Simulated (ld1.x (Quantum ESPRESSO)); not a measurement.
# No: related potentials compared

Aim: generate and test one potential in full, then change a few of its settings and see what happens to hardness, ghosts and transferability.

Program: ld1.x (Quantum ESPRESSO) 7.5. Reference atom: LDA (PZ), fully relativistic, spherical and spin-unpolarised. All values are calculated.

## 1. Settings

Typed settings, in words:

```
element                 : nobelium (No, Z = 102)
type                    : ultrasoft
frozen core             : [Xe] 4f14 5d10
valence charge          : 24
reference configuration : 5f13 6s2 6p6 6d1 7s2 7p0
partial waves           : 6s (bound): rcut 1.85, rcutus 2.00 bohr; 7s (bound): rcut 1.85, rcutus 2.00 bohr; 6p (bound): rcut 2.40, rcutus 2.55 bohr; 7p (bound, empty): rcut 2.40, rcutus 2.55 bohr; 6d (bound): rcut 3.25, rcutus 3.50 bohr; 6d channel at 0.01 Ry: rcut 3.25, rcutus 3.50 bohr; 5f (bound): rcut 0.85, rcutus 0.90 bohr; 5f channel at 1.05 Ry: rcut 0.85, rcutus 0.90 bohr
local potential         : all-electron potential smoothed inside 0.80 bohr (lloc = -1)
core correction         : a·sin(br)/r model core inside 0.40 bohr
augmentation charge     : PSQ, inside the norm-conserving radii
```

The outer shells as boxes (Hund's rule for the drawing; the calculation is spin-unpolarised):

```
[Xe] core
4f [↑↓][↑↓][↑↓][↑↓][↑↓][↑↓][↑↓]
5d [↑↓][↑↓][↑↓][↑↓][↑↓]
5f [↑↓][↑↓][↑↓][↑↓][↑↓][↑↓][↑ ]
6s [↑↓]
6p [↑↓][↑↓][↑↓]
6d [↑ ][  ][  ][  ][  ]
7s [↑↓]
7p [  ][  ][  ]
```

An earlier all-electron run gives the scale for the radii.

All-electron outer shells of the reference configuration (LDA (PZ), scalar-relativistic, ld1.x):

```csv
shell,level (eV),outermost node (bohr),outermost maximum (bohr)
5p,-308.63,0.35,0.59
5d,-152.63,0.36,0.65
6s,-68.94,0.64,1.09
6p,-29.43,0.73,1.33
5f,-11.13,0.36,0.78
7s,-5.27,1.43,2.93
6d,-1.58,0.87,2.14
7p,-1.16,1.89,4.60
```

## 2. Generation of the first potential

No.in

```
 &input
   title='No', zed=102., rel=2, dft='PZ', iswitch=3,
   config='[Rn] 5f13 6d1 7s2 7p0', rel_dist='average',
   nld=7, rlderiv=3.80, eminld=-7.0, emaxld=5.0, deld=0.02
 /
 &inputp
   pseudotype=3, tm=.true., lloc=-1, rcloc=0.80,
   nlcc=.true., rcore=0.40,
   which_augfun='PSQ', rmatch_augfun_nc=.true.,
   file_pseudopw='No.UPF', file_wfcaegen='ae.wfc', file_wfcncgen='nc.wfc', file_beta='beta', file_chi='chi', file_wfcusgen='us.wfc'
 /
8
6S  1  0   2.00   0.00  1.85  2.00  0.0
7S  2  0   2.00   0.00  1.85  2.00  0.0
6P  2  1   6.00   0.00  2.40  2.55  0.0
7P  3  1   0.00   0.00  2.40  2.55  0.0
6D  3  2   1.00   0.00  3.25  3.50  0.0
6D  3  2   0.00   0.01  3.25  3.50  0.0
5F  4  3  13.00   0.00  0.85  0.90  0.0
5F  4  3   0.00   1.05  0.85  0.90  0.0
 &test
   configts(1)='5f13 6s2 6p6 6d1 7s2 7p0'
 /
```

Launch:

```sh
$ ld1.x < No.in > No.out
```

Output in No.out (without the banner and most projector matrices):

```text
     Program LD1 v.7.5
 classical turning point too close to mesh           7           0          -1
 classical turning point too close to mesh           7           1           1
 classical turning point too close to mesh           7           1          -2
     --------------------------- All-electron run ----------------------------

     No
     dirac relativistic calculation

     atomic number is102.00
     dft =PZ   lsd =0 sic =0 latt =0  beta=0.20 tr2=1.0E-14
     Exchange-correlation= PZ
                           (   1   1   0   0   0   0   0)
     mesh =1299 r(mesh) =  99.48702 a.u. xmin = -7.00 dx = 0.01250
     1 Ry =  13.60569312 eV, c = 137.03599908

     n l j   nl                  e(Ry)          e(Ha)          e(eV)
     Spin orbit split results
     1 0 0.5 1S 1( 2.00)    -11017.2126     -5508.6063   -149896.8139
     2 0 0.5 2S 1( 2.00)     -2143.4416     -1071.7208    -29163.0091
     2 1 0.5 2P 1( 2.00)     -2072.3595     -1036.1797    -28195.8872
     2 1 1.5 2P 1( 4.00)     -1595.1380      -797.5690    -21702.9575
     3 0 0.5 3S 1( 2.00)      -558.1286      -279.0643     -7593.7268
     3 1 0.5 3P 1( 2.00)      -526.0699      -263.0349     -7157.5453
     3 1 1.5 3P 1( 4.00)      -413.1542      -206.5771     -5621.2496
     4 0 0.5 4S 1( 2.00)      -150.3793       -75.1896     -2046.0139
     4 1 0.5 4P 1( 2.00)      -135.5734       -67.7867     -1844.5703
     4 1 1.5 4P 1( 4.00)      -104.6271       -52.3136     -1423.5248
     3 2 1.5 3D 1( 4.00)      -364.9978      -182.4989     -4966.0480
     3 2 2.5 3D 1( 6.00)      -343.6933      -171.8466     -4676.1850
     5 0 0.5 5S 1( 2.00)       -35.1062       -17.5531      -477.6436
     5 1 0.5 5P 1( 2.00)       -28.9368       -14.4684      -393.7049
     5 1 1.5 5P 1( 4.00)       -20.7258       -10.3629      -281.9894
     4 2 1.5 4D 1( 4.00)       -81.9316       -40.9658     -1114.7357
     4 2 2.5 4D 1( 6.00)       -76.5182       -38.2591     -1041.0837
     6 0 0.5 6S 1( 2.00)        -5.0291        -2.5145       -68.4239
     5 2 1.5 5D 1( 4.00)       -11.8762        -5.9381      -161.5842
     5 2 2.5 5D 1( 6.00)       -10.6727        -5.3363      -145.2091
     4 3 2.5 4F 1( 6.00)       -46.5807       -23.2904      -633.7633
     4 3 3.5 4F 1( 8.00)       -45.0587       -22.5293      -613.0542
     6 1 0.5 6P 1( 2.00)        -3.1648        -1.5824       -43.0591
     6 1 1.5 6P 1( 4.00)        -1.8852        -0.9426       -25.6496
     5 3 2.5 5F 1( 5.57)        -0.8994        -0.4497       -12.2368
     5 3 3.5 5F 1( 7.43)        -0.7193        -0.3596        -9.7865
     6 2 1.5 6D 1( 0.40)        -0.1478        -0.0739        -2.0110
     6 2 2.5 6D 1( 0.60)        -0.1007        -0.0503        -1.3697
     7 0 0.5 7S 1( 2.00)        -0.3876        -0.1938        -5.2729
     7 1 0.5 7P 1( 0.00)        -0.1362        -0.0681        -1.8528
     7 1 1.5 7P 1( 0.00)        -0.0734        -0.0367        -0.9987
     Averaged results
     1 0     1S 1( 2.00)    -11017.2126     -5508.6063   -149896.8139
     2 0     2S 1( 2.00)     -2143.4416     -1071.7208    -29163.0091
     2 1     2P 1( 6.00)     -1754.2118      -877.1059    -23867.2674
     3 0     3S 1( 2.00)      -558.1286      -279.0643     -7593.7268
     3 1     3P 1( 6.00)      -450.7928      -225.3964     -6133.3481
     4 0     4S 1( 2.00)      -150.3793       -75.1896     -2046.0139
     4 1     4P 1( 6.00)      -114.9426       -57.4713     -1563.8733
     3 2     3D 1(10.00)      -352.2151      -176.1075     -4792.1302
     5 0     5S 1( 2.00)       -35.1062       -17.5531      -477.6436
     5 1     5P 1( 6.00)       -23.4628       -11.7314      -319.2279
     4 2     4D 1(10.00)       -78.6836       -39.3418     -1070.5445
     6 0     6S 1( 2.00)        -5.0291        -2.5145       -68.4239
     5 2     5D 1(10.00)       -11.1541        -5.5770      -151.7591
     4 3     4F 1(14.00)       -45.7110       -22.8555      -621.9295
     6 1     6P 1( 6.00)        -2.3117        -1.1559       -31.4528
     5 3     5F 1(13.00)        -0.7965        -0.3982       -10.8366
     6 2     6D 1( 1.00)        -0.1195        -0.0598        -1.6262
     7 0     7S 1( 2.00)        -0.3876        -0.1938        -5.2729
     7 1     7P 1( 0.00)        -0.0943        -0.0472        -1.2834

     final scf error:  9.9E-15 reached in  31 iterations

     Etot =  -73587.775696 Ry,  -36793.887848 Ha,-1001212.693730 eV

     Ekin =   96983.192788 Ry,   48491.596394 Ha, 1319523.559165 eV
     Encl = -196434.211427 Ry,  -98217.105714 Ha,-2672623.599540 eV
     Eh   =   26994.815984 Ry,   13497.407992 Ha,  367283.182192 eV
     Exc  =   -1131.573041 Ry,    -565.786521 Ha,  -15395.835547 eV

     normalization and overlap integrals

     s(1S/1S) =  1.000000  <r> =   0.0116  <r2> =    0.0002  r(max) =   0.0066
     s(2S/2S) =  1.000000  <r> =   0.0477  <r2> =    0.0028  r(max) =   0.0408
     s(2P/2P) =  1.000000  <r> =   0.0380  <r2> =    0.0019  r(max) =   0.0291
     s(2P/2P) =  1.000000  <r> =   0.0497  <r2> =    0.0030  r(max) =   0.0388
     s(3S/3S) =  1.000000  <r> =   0.1252  <r2> =    0.0181  r(max) =   0.1165
     s(3P/3P) =  1.000000  <r> =   0.1169  <r2> =    0.0161  r(max) =   0.1081
     s(3P/3P) =  1.000000  <r> =   0.1378  <r2> =    0.0221  r(max) =   0.1271
     s(4S/4S) =  1.000000  <r> =   0.2697  <r2> =    0.0823  r(max) =   0.2592
     s(4P/4P) =  1.000000  <r> =   0.2666  <r2> =    0.0811  r(max) =   0.2528
     s(4P/4P) =  1.000000  <r> =   0.3063  <r2> =    0.1066  r(max) =   0.2938
     s(3D/3D) =  1.000000  <r> =   0.1180  <r2> =    0.0164  r(max) =   0.0978
     s(3D/3D) =  1.000000  <r> =   0.1240  <r2> =    0.0179  r(max) =   0.1028
     s(5S/5S) =  1.000000  <r> =   0.5449  <r2> =    0.3323  r(max) =   0.5221
     s(5P/5P) =  1.000000  <r> =   0.5603  <r2> =    0.3530  r(max) =   0.5353
     s(5P/5P) =  1.000000  <r> =   0.6433  <r2> =    0.4649  r(max) =   0.6065
     s(4D/4D) =  1.000000  <r> =   0.2993  <r2> =    0.1032  r(max) =   0.2794
     s(4D/4D) =  1.000000  <r> =   0.3105  <r2> =    0.1108  r(max) =   0.2901
     s(6S/6S) =  1.000000  <r> =   1.1959  <r2> =    1.5998  r(max) =   1.0915
     s(5D/5D) =  1.000000  <r> =   0.6994  <r2> =    0.5558  r(max) =   0.6457
     s(5D/5D) =  1.000000  <r> =   0.7274  <r2> =    0.6012  r(max) =   0.6620
     s(4F/4F) =  1.000000  <r> =   0.2922  <r2> =    0.0991  r(max) =   0.2405
     s(4F/4F) =  1.000000  <r> =   0.2975  <r2> =    0.1025  r(max) =   0.2435
     s(6P/6P) =  1.000000  <r> =   1.3283  <r2> =    1.9888  r(max) =   1.1765
     s(6P/6P) =  1.000000  <r> =   1.6171  <r2> =    2.9605  r(max) =   1.4015
     s(5F/5F) =  1.000000  <r> =   1.0052  <r2> =    1.2358  r(max) =   0.7788
     s(5F/5F) =  1.000000  <r> =   1.0426  <r2> =    1.3403  r(max) =   0.7886
     s(6D/6D) =  1.000000  <r> =   2.9941  <r2> =   11.1725  r(max) =   2.0391
     s(6D/6D) =  1.000000  <r> =   3.3871  <r2> =   14.4787  r(max) =   2.2256
     s(7S/7S) =  1.000000  <r> =   3.4928  <r2> =   13.8773  r(max) =   2.9301
     s(7P/7P) =  1.000000  <r> =   4.7681  <r2> =   26.3589  r(max) =   3.8575
     s(7P/7P) =  1.000000  <r> =   6.0320  <r2> =   42.3220  r(max) =   4.8309

     ------------------------ End of All-electron run ------------------------

     --------------------- Generating US pseudopotential ---------------------

      Generating local potential from pseudized AE potential:
      Matching radius rcloc =   0.8000

      Local pseudo, rcloc= 0.799 Estimated cut-off energy=    39.24 Ry

      Computing core charge for nlcc:

       r > 0.40 : true rho core
       r < 0.40 : rho core = a sin(br)/r    a= 273.64  b=   6.19

      Integrated core pseudo-charge :  39.65

     Fully relativistic calculation: |psi|^2

     Wfc 6S LC norm =  0.99955121 SC norm =  0.00044879 missing  0.00000000

     Wfc 7S LC norm =  0.99995342 SC norm =  0.00004540 missing  0.00000117

     Wfc 6P LC norm =  0.99963946 SC norm =  0.00036053 missing  0.00000000

     Wfc 6P LC norm =  0.99975963 SC norm =  0.00024034 missing  0.00000003

     Wfc 7P LC norm =  0.99997702 SC norm =  0.00002288 missing  0.00000010

     Wfc 7P LC norm =  0.99998574 SC norm =  0.00001233 missing  0.00000193

     Wfc 6D LC norm =  0.99992938 SC norm =  0.00007061 missing  0.00000001

     Wfc 6D LC norm =  0.99994497 SC norm =  0.00005289 missing  0.00000214

     Wfc 5F LC norm =  0.99939416 SC norm =  0.00060584 missing  0.00000000

     Wfc 5F LC norm =  0.99942775 SC norm =  0.00057223 missing  0.00000002
      Wfc-us  6S rcutus= 2.014  Estimated cut-off energy=    13.93 Ry
      Wfc-us  7S rcutus= 2.014  Estimated cut-off energy=    28.04 Ry
      Wfc-us  6P rcutus= 2.522  Estimated cut-off energy=    14.00 Ry
      Wfc-us  6P rcutus= 2.522  Estimated cut-off energy=    13.43 Ry
      Wfc-us  7P rcutus= 2.522  Estimated cut-off energy=    26.10 Ry
      Wfc-us  7P rcutus= 2.522  Estimated cut-off energy=    24.65 Ry
      Wfc-us  6D rcutus= 3.490  Estimated cut-off energy=     9.48 Ry
      Wfc-us  6D rcutus= 3.490  Estimated cut-off energy=     9.38 Ry
      Wfc-us  6D rcutus= 3.490  Estimated cut-off energy=    10.45 Ry
      Wfc-us  6D rcutus= 3.490  Estimated cut-off energy=     9.86 Ry
      Wfc-us  5F rcutus= 0.905  Estimated cut-off energy=   188.91 Ry
      Wfc-us  5F rcutus= 0.905  Estimated cut-off energy=   188.46 Ry
      Wfc-us  5F rcutus= 0.905  Estimated cut-off energy=   193.94 Ry
      Wfc-us  5F rcutus= 0.905  Estimated cut-off energy=   192.77 Ry

     Q pseudized with Bessel functions
     Expected ecutrho=     832.2324 due to l1=  3   l2=  3

     ------------------- End of pseudopotential generation -------------------

 classical turning point too close to mesh           7           0          -1
 classical turning point too close to mesh           7           1           1
 classical turning point too close to mesh           7           1          -2
     [... the all-electron block is printed once more ...]


     Computing logarithmic derivative in   3.78595
     Computing logarithmic derivative in   3.78595
     Computing the partial wave expansion
     R is outside the sphere for l=    0 j= 0.50
     R is outside the sphere for l=    0 j= 0.50
     R is outside the sphere for l=    1 j= 0.50
     R is outside the sphere for l=    1 j= 0.50
     R is outside the sphere for l=    1 j= 1.50
     R is outside the sphere for l=    1 j= 1.50
     R is outside the sphere for l=    2 j= 1.50
     R is outside the sphere for l=    2 j= 1.50
     R is outside the sphere for l=    2 j= 2.50
     R is outside the sphere for l=    2 j= 2.50
     R is outside the sphere for l=    3 j= 2.50
     R is outside the sphere for l=    3 j= 2.50
     R is outside the sphere for l=    3 j= 3.50
     R is outside the sphere for l=    3 j= 3.50

     ---------------------- Testing the pseudopotential ----------------------

     No
     dirac relativistic calculation

     atomic number is102.00   valence charge is 24.00
     dft =PZ   lsd =0 sic =0 latt =0  beta=0.20 tr2=1.0E-14
     mesh =1299 r(mesh) =  99.48702 xmin = -7.00 dx = 0.01250

     n l  j  nl             e AE (Ry)       e PS (Ry)    De AE-PS (Ry)
     4 3 2.5 5F   1( 5.57)       -0.89939       -0.89903       -0.00036
     4 3 3.5 5F   1( 7.43)       -0.71929       -0.71937        0.00007
     1 0 0.5 6S   1( 2.00)       -5.02907       -5.02906       -0.00000
     2 1 0.5 6P   1( 2.00)       -3.16479       -3.16479       -0.00000
     2 1 1.5 6P   1( 4.00)       -1.88521       -1.88521       -0.00000
     3 2 1.5 6D   1( 0.40)       -0.14780       -0.14780       -0.00000
     3 2 2.5 6D   1( 0.60)       -0.10067       -0.10067       -0.00000
     2 0 0.5 7S   1( 2.00)       -0.38755       -0.38755       -0.00000
     3 1 0.5 7P   1( 0.00)       -0.13618       -0.13618       -0.00000
     3 1 1.5 7P   1( 0.00)       -0.07340       -0.07340       -0.00000

     eps = 3.7E-15  iter =  8

     Etot =  -73587.775696 Ry,  -36793.887848 Ha,-1001212.693730 eV
     Etotps =  -608.747592 Ry,    -304.373796 Ha,   -8282.432930 eV

     Ekin =     287.515396 Ry,     143.757698 Ha,    3911.846240 eV
     Encl =   -1214.295060 Ry,    -607.147530 Ha,  -16521.325941 eV
     Ehrt =     395.371625 Ry,     197.685813 Ha,    5379.305002 eV
     Ecxc =    -242.466841 Ry,    -121.233421 Ha,   -3298.929434 eV
     (Ecc =    -184.467216 Ry,     -92.233608 Ha,   -2509.804331 eV)
     Epseu=     165.127288 Ry,      82.563644 Ha,    2246.671203 eV

     ---------------------- End of pseudopotential test ----------------------
```

It took 5.5 s on 1 thread, shared host. This counts the later configuration tests of the new file too.

## 3. Configuration tests

No.test.in

```
 &input
   title='No', zed=102., rel=2, dft='PZ', iswitch=2,
   config='[Rn] 5f13 6d1 7s2 7p0', rel_dist='average'
 /
 &test
   file_pseudo='No.UPF', nconf=8,
   configts(1)='5f13 6s2 6p6 6d1 7s2 7p0',
   configts(2)='5f14 6s2 6p6 6d0 7s2 7p0',
   configts(3)='5f14 6s2 6p6 6d0 7s1 7p0',
   configts(4)='5f14 6s2 6p6 6d0 7s0 7p0',
   configts(5)='5f14 6s2 6p5 6d0 7s2 7p0',
   configts(6)='5f14 6s2 6p6 6d0 7s1 7p1',
   configts(7)='5f14 6s2 6p6 6d1 7s0 7p0',
   configts(8)='5f13 6s2 6p6 6d0 7s2 7p0'
 /
```

Launch:

```sh
$ ld1.x < No.test.in > No.test.out
```

No.test.out, the pseudopotential blocks, each with the warnings that came before it:

```text
     ---------------------- Testing the pseudopotential ----------------------

     No
     dirac relativistic calculation

     atomic number is102.00   valence charge is 24.00
     dft =PZ   lsd =0 sic =0 latt =0  beta=0.20 tr2=1.0E-14
     mesh =1299 r(mesh) =  99.48702 xmin = -7.00 dx = 0.01250

     n l  j  nl             e AE (Ry)       e PS (Ry)    De AE-PS (Ry)
     4 3 2.5 5F   1( 5.57)       -0.89939       -0.89903       -0.00036
     4 3 3.5 5F   1( 7.43)       -0.71929       -0.71937        0.00007
     1 0 0.5 6S   1( 2.00)       -5.02907       -5.02906       -0.00000
     2 1 0.5 6P   1( 2.00)       -3.16479       -3.16479       -0.00000
     2 1 1.5 6P   1( 4.00)       -1.88521       -1.88521       -0.00000
     3 2 1.5 6D   1( 0.40)       -0.14780       -0.14780       -0.00000
     3 2 2.5 6D   1( 0.60)       -0.10067       -0.10067       -0.00000
     2 0 0.5 7S   1( 2.00)       -0.38755       -0.38755       -0.00000
     3 1 0.5 7P   1( 0.00)       -0.13618       -0.13618       -0.00000
     3 1 1.5 7P   1( 0.00)       -0.07340       -0.07340       -0.00000

     eps = 3.7E-15  iter =  8

     Etot =  -73587.775696 Ry,  -36793.887848 Ha,-1001212.693719 eV
     Etotps =  -608.747592 Ry,    -304.373796 Ha,   -8282.432930 eV

     Ekin =     287.515396 Ry,     143.757698 Ha,    3911.846240 eV
     Encl =   -1214.295060 Ry,    -607.147530 Ha,  -16521.325941 eV
     Ehrt =     395.371625 Ry,     197.685813 Ha,    5379.305002 eV
     Ecxc =    -242.466841 Ry,    -121.233421 Ha,   -3298.929434 eV
     (Ecc =    -184.467216 Ry,     -92.233608 Ha,   -2509.804331 eV)
     Epseu=     165.127288 Ry,      82.563644 Ha,    2246.671203 eV

     ---------------------- End of pseudopotential test ----------------------

     Warning: n=2, l=1 expected 0 nodes, found 1
     Warning: n=3, l=2 expected 0 nodes, found 1
     ---------------------- Testing the pseudopotential ----------------------

     No
     [...]
     n l  j  nl             e AE (Ry)       e PS (Ry)    De AE-PS (Ry)
     4 3 2.5 5F   1( 6.00)       -0.52152       -0.52566        0.00414
     4 3 3.5 5F   1( 8.00)       -0.34984       -0.35300        0.00316
     1 0 0.5 6S   1( 2.00)       -4.69565       -4.68839       -0.00726  !
     2 1 0.5 6P   1( 2.00)       -2.86216       -2.84442       -0.01774  !
     2 1 1.5 6P   1( 4.00)       -1.64281       -1.62875       -0.01406  !
     3 2 1.5 6D   1( 0.00)       -0.05089       -0.04108       -0.00981  !
     3 2 2.5 6D   1( 0.00)       -0.02349       -0.02349        0.00000
     2 0 0.5 7S   1( 2.00)       -0.32123       -0.31915       -0.00208
     3 1 0.5 7P   1( 0.00)       -0.10151       -0.07529       -0.02622  !
     3 1 1.5 7P   1( 0.00)       -0.05197       -0.05314        0.00116

     eps = 7.3E-15  iter = 29

     Etot =  -73588.310320 Ry,  -36794.155160 Ha,-1001219.967648 eV
     Etotps =  -609.291313 Ry,    -304.645656 Ha,   -8289.830624 eV
     dEtot_ae =      -0.534624 Ry
     dEtot_ps =      -0.543720 Ry,   Delta E=       0.009096 Ry

     [...]
     ---------------------- End of pseudopotential test ----------------------

     ---------------------- Testing the pseudopotential ----------------------

     No
     [...]
     n l  j  nl             e AE (Ry)       e PS (Ry)    De AE-PS (Ry)
     4 3 2.5 5F   1( 6.00)       -1.04200       -1.04721        0.00521  !
     4 3 3.5 5F   1( 8.00)       -0.86998       -0.87406        0.00408
     1 0 0.5 6S   1( 2.00)       -5.21917       -5.21071       -0.00846  !
     2 1 0.5 6P   1( 2.00)       -3.38567       -3.36635       -0.01932  !
     2 1 1.5 6P   1( 4.00)       -2.16309       -2.14691       -0.01619  !
     3 2 1.5 6D   1( 0.00)       -0.49570       -0.47920       -0.01649  !
     3 2 2.5 6D   1( 0.00)       -0.44887       -0.43546       -0.01341  !
     2 0 0.5 7S   1( 1.00)       -0.74529       -0.74153       -0.00376
     3 1 0.5 7P   1( 0.00)       -0.46348       -0.41057       -0.05292  !
     3 1 1.5 7P   1( 0.00)       -0.36741       -0.36821        0.00080

     eps = 3.7E-15  iter = 23

     Etot =  -73587.781605 Ry,  -36793.890803 Ha,-1001212.774122 eV
     Etotps =  -608.765517 Ry,    -304.382759 Ha,   -8282.676810 eV
     dEtot_ae =      -0.005910 Ry
     dEtot_ps =      -0.017925 Ry,   Delta E=       0.012015 Ry

     [...]
     ---------------------- End of pseudopotential test ----------------------

     ---------------------- Testing the pseudopotential ----------------------

     No
     [...]
     n l  j  nl             e AE (Ry)       e PS (Ry)    De AE-PS (Ry)
     4 3 2.5 5F   1( 6.00)       -1.63783       -1.64734        0.00951  !
     4 3 3.5 5F   1( 8.00)       -1.46524       -1.47323        0.00799  !
     1 0 0.5 6S   1( 2.00)       -5.81954       -5.81005       -0.00949  !
     2 1 0.5 6P   1( 2.00)       -3.98525       -3.96490       -0.02036  !
     2 1 1.5 6P   1( 4.00)       -2.75572       -2.73691       -0.01881  !
     3 2 1.5 6D   1( 0.00)       -1.00755       -0.98582       -0.02173  !
     3 2 2.5 6D   1( 0.00)       -0.94439       -0.92576       -0.01863  !
     2 0 0.5 7S   1( 0.00)       -1.19858       -1.19308       -0.00550  !
     3 1 0.5 7P   1( 0.00)       -0.85126       -0.76568       -0.08558  !
     3 1 1.5 7P   1( 0.00)       -0.70370       -0.70244       -0.00126

     eps = 7.1E-15  iter = 15

     Etot =  -73586.808783 Ry,  -36793.404392 Ha,-1001199.538208 eV
     Etotps =  -607.797226 Ry,    -303.898613 Ha,   -8269.502535 eV
     dEtot_ae =       0.966912 Ry
     dEtot_ps =       0.950367 Ry,   Delta E=       0.016546 Ry

     [...]
     ---------------------- End of pseudopotential test ----------------------
```

4 tests gave no usable energy difference (5f14 6s2 6p5 6d0 7s2 7p0; 5f14 6s2 6p6 6d0 7s1 7p1; 5f14 6s2 6p6 6d1 7s0 7p0; 5f13 6s2 6p6 6d0 7s2 7p0); the test run stopped with "negative rho".

The tests as a table, with energies relative to 5f13 6s2 6p6 6d1 7s2 7p0. A star marks tests that logged a warning.

| valence configuration | charge | ΔE all-electron (eV) | error AE − PS (meV) |
| --- | --- | --- | --- |
| 5f14 6s2 6p6 6d0 7s2 7p0 * | 0 | -7.274 | +124 |
| 5f14 6s2 6p6 6d0 7s1 7p0 | +1 | -0.080 | +163 |
| 5f14 6s2 6p6 6d0 7s0 7p0 | +2 | 13.156 | +225 |

[end of part 1 of 2]
